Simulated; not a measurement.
# Zn started in the widest void in zincblende BeTe, 65 atoms, charge +2, part 2 of 2

PAW. The steps go on from the part before.

### 5 HSE06 single point

in.yaml reads:

```yaml
crystal:
  lattice:
    - [11.209443, 0.000000, 0.000000]
    - [0.000000, 11.209443, 0.000000]
    - [0.000000, 0.000000, 11.209443]
  atoms:
    - { symbol: Be, position: [0.996644, 0.996771, 0.998776] }
    - { symbol: Be, position: [0.000091, 0.000226, 0.501075] }
    - { symbol: Be, position: [0.999774, 0.499909, 0.999525] }
    - { symbol: Be, position: [0.000208, 0.500205, 0.498851] }
    - { symbol: Be, position: [0.499781, 0.999902, 0.999526] }
    - { symbol: Be, position: [0.500077, 0.000336, 0.498851] }
    - { symbol: Be, position: [0.501146, 0.501268, 0.993286] }
    - { symbol: Be, position: [0.504415, 0.504536, 0.508986] }
    - { symbol: Be, position: [0.232812, 0.232947, 0.987460] }
    - { symbol: Be, position: [0.250833, 0.250957, 0.499123] }
    - { symbol: Be, position: [0.250607, 0.751738, 0.998208] }
    - { symbol: Be, position: [0.235663, 0.759362, 0.513968] }
    - { symbol: Be, position: [0.751612, 0.250731, 0.998208] }
    - { symbol: Be, position: [0.759218, 0.235810, 0.513958] }
    - { symbol: Be, position: [0.749238, 0.749369, 0.000679] }
    - { symbol: Be, position: [0.752138, 0.752264, 0.499760] }
    - { symbol: Be, position: [0.250439, 0.999573, 0.249777] }
    - { symbol: Be, position: [0.247366, 0.999577, 0.748686] }
    - { symbol: Be, position: [0.242118, 0.502821, 0.245958] }
    - { symbol: Be, position: [0.250827, 0.500022, 0.749900] }
    - { symbol: Be, position: [0.750627, 0.000170, 0.249782] }
    - { symbol: Be, position: [0.750170, 0.997325, 0.752540] }
    - { symbol: Be, position: [0.756909, 0.502163, 0.248809] }
    - { symbol: Be, position: [0.750890, 0.500221, 0.750562] }
    - { symbol: Be, position: [0.999444, 0.250567, 0.249775] }
    - { symbol: Be, position: [0.999446, 0.247495, 0.748684] }
    - { symbol: Be, position: [0.000042, 0.750749, 0.249784] }
    - { symbol: Be, position: [0.997195, 0.750298, 0.752543] }
    - { symbol: Be, position: [0.502702, 0.242250, 0.245963] }
    - { symbol: Be, position: [0.499895, 0.250954, 0.749901] }
    - { symbol: Be, position: [0.502040, 0.757043, 0.248810] }
    - { symbol: Be, position: [0.500093, 0.751011, 0.750563] }
    - { symbol: Te, position: [0.120169, 0.120297, 0.126749] }
    - { symbol: Te, position: [0.126074, 0.126202, 0.623587] }
    - { symbol: Te, position: [0.124380, 0.628125, 0.122384] }
    - { symbol: Te, position: [0.121145, 0.623453, 0.629358] }
    - { symbol: Te, position: [0.628001, 0.124502, 0.122384] }
    - { symbol: Te, position: [0.623325, 0.121277, 0.629355] }
    - { symbol: Te, position: [0.621833, 0.621961, 0.128686] }
    - { symbol: Te, position: [0.629009, 0.629132, 0.627441] }
    - { symbol: Te, position: [0.366625, 0.366725, 0.105434] }
    - { symbol: Te, position: [0.376244, 0.376372, 0.624256] }
    - { symbol: Te, position: [0.374948, 0.876721, 0.124161] }
    - { symbol: Te, position: [0.375851, 0.876546, 0.625762] }
    - { symbol: Te, position: [0.876594, 0.375076, 0.124160] }
    - { symbol: Te, position: [0.876417, 0.375978, 0.625758] }
    - { symbol: Te, position: [0.873417, 0.873541, 0.125908] }
    - { symbol: Te, position: [0.875927, 0.876055, 0.626081] }
    - { symbol: Te, position: [0.375660, 0.126211, 0.374180] }
    - { symbol: Te, position: [0.375252, 0.123404, 0.872782] }
    - { symbol: Te, position: [0.371607, 0.641517, 0.382747] }
    - { symbol: Te, position: [0.374826, 0.626578, 0.873623] }
    - { symbol: Te, position: [0.876358, 0.124321, 0.375158] }
    - { symbol: Te, position: [0.875215, 0.124615, 0.874711] }
    - { symbol: Te, position: [0.877159, 0.627057, 0.375851] }
    - { symbol: Te, position: [0.873752, 0.624800, 0.877239] }
    - { symbol: Te, position: [0.126085, 0.375786, 0.374181] }
    - { symbol: Te, position: [0.123272, 0.375381, 0.872779] }
    - { symbol: Te, position: [0.124184, 0.876491, 0.375157] }
    - { symbol: Te, position: [0.124490, 0.875341, 0.874712] }
    - { symbol: Te, position: [0.641362, 0.371729, 0.382720] }
    - { symbol: Te, position: [0.626455, 0.374952, 0.873620] }
    - { symbol: Te, position: [0.626934, 0.877290, 0.375852] }
    - { symbol: Te, position: [0.624670, 0.873881, 0.877235] }
    - { symbol: Zn, position: [0.454955, 0.455131, 0.290472] }
  symmetry: { detect: false }
kpoints:
  mp_grid: { grid: [1, 1, 1], shift: [0.25, 0.25, 0.25] }
hamiltonian:
  xc: hse06
total_charge: 2
scf:
  occupations: { method: fermi_dirac, width: 0.01 }
output:
  forces: true
  eigenvalues: true
  populations: true
  charged_corrections: { epsilon: 9 }
  eigenstates: { kpoints: [[0.25, 0.25, 0.25]], e_range: [-6.0, 6.0], localisation: true }
```

The run is started by

```sh
dft run in.yaml --threads 8 --pin off --max-ram 118750MiB --runs-dir r --events-out ev --progress --plain --backend cuda --devices 0, --max-vram 170GiB
```

From the report of the run (the log itself wasn't saved):

```csv
item,value
plane waves,27609
k points,1
bands,358
electrons,586
SCF iterations,21
outer exchange loops,2
free energy (eV),-229834.7019
E at zero smearing (eV),-229834.7019
Fermi energy (eV),8.268
largest force (eV/Å),0.169 on atom 19
monopole term (eV),0.810
```

It took 23 s on 1 × NVIDIA GB200 with 8 threads of Arm Neoverse-V2, shared host; peak host memory 4.3 GiB.

Top filled level 7.049 eV, lowest empty level 9.486 eV: 2.44 eV apart at the single k point (¼, ¼, ¼).

The states next to the gap (eigenstates.tsv), from the top filled level:

```
level (eV)  spin  filling  atoms sharing it  main element  its share  largest atom
     -0.54  both     2.00              49.4            Te       0.66             –
     -0.52  both     2.00              48.5            Te       0.66             –
     -0.51  both     2.00              53.2            Te       0.66             –
     -0.02  both     2.00              55.2            Te       0.69             –
      0.00  both     2.00              55.5            Te       0.69             –
      2.44  both     0.00              12.5            Be       0.41   Zn65 (0.21)
      2.78  both     0.00              15.6            Be       0.46   Zn65 (0.22)
```

### 6 What came out

What follows sums up all 2 parts.

| level | time | top filled to lowest empty (eV) |
| --- | --- | --- |
| PBEsol, relaxation | 4.4 s (GPU) | 1.09 |
| HSE06 | 23 s (GPU) | 1.87 |
| HSE06, at the band's top | 23 s (GPU) | 2.44 |

| quantity | value |
| --- | --- |
| relaxation | 5 recorded steps, 0.72 eV gained |
| largest shift | 0.12 Å (Be29) |
| barrier forwards, backwards | 0.59, 0.17 eV |
| jump | Zn by 2.39 Å |
| band iterations | 4 |
| top less start by HSE06 | 0.64 eV |

**Reading.** The relaxation lowers the energy by 0.72 eV; the largest shift is 0.12 Å (Be29). The PBEsol barrier is 0.59 eV forwards and 0.17 eV back, about 23 times kT at 300 K, without charge corrections. The cell's size and k points aren't converged for it. The program's check left the order of the top open. On the same two geometries HSE06 gives 0.64 eV. At the same k points, PBEsol gives a spacing 0.78 eV smaller than the 1.87 eV of HSE06. In a defect cell this spacing can involve defect levels, so it need not be the gap. Spin–orbit coupling is left out, which matters for the band edges of the heavier elements here.
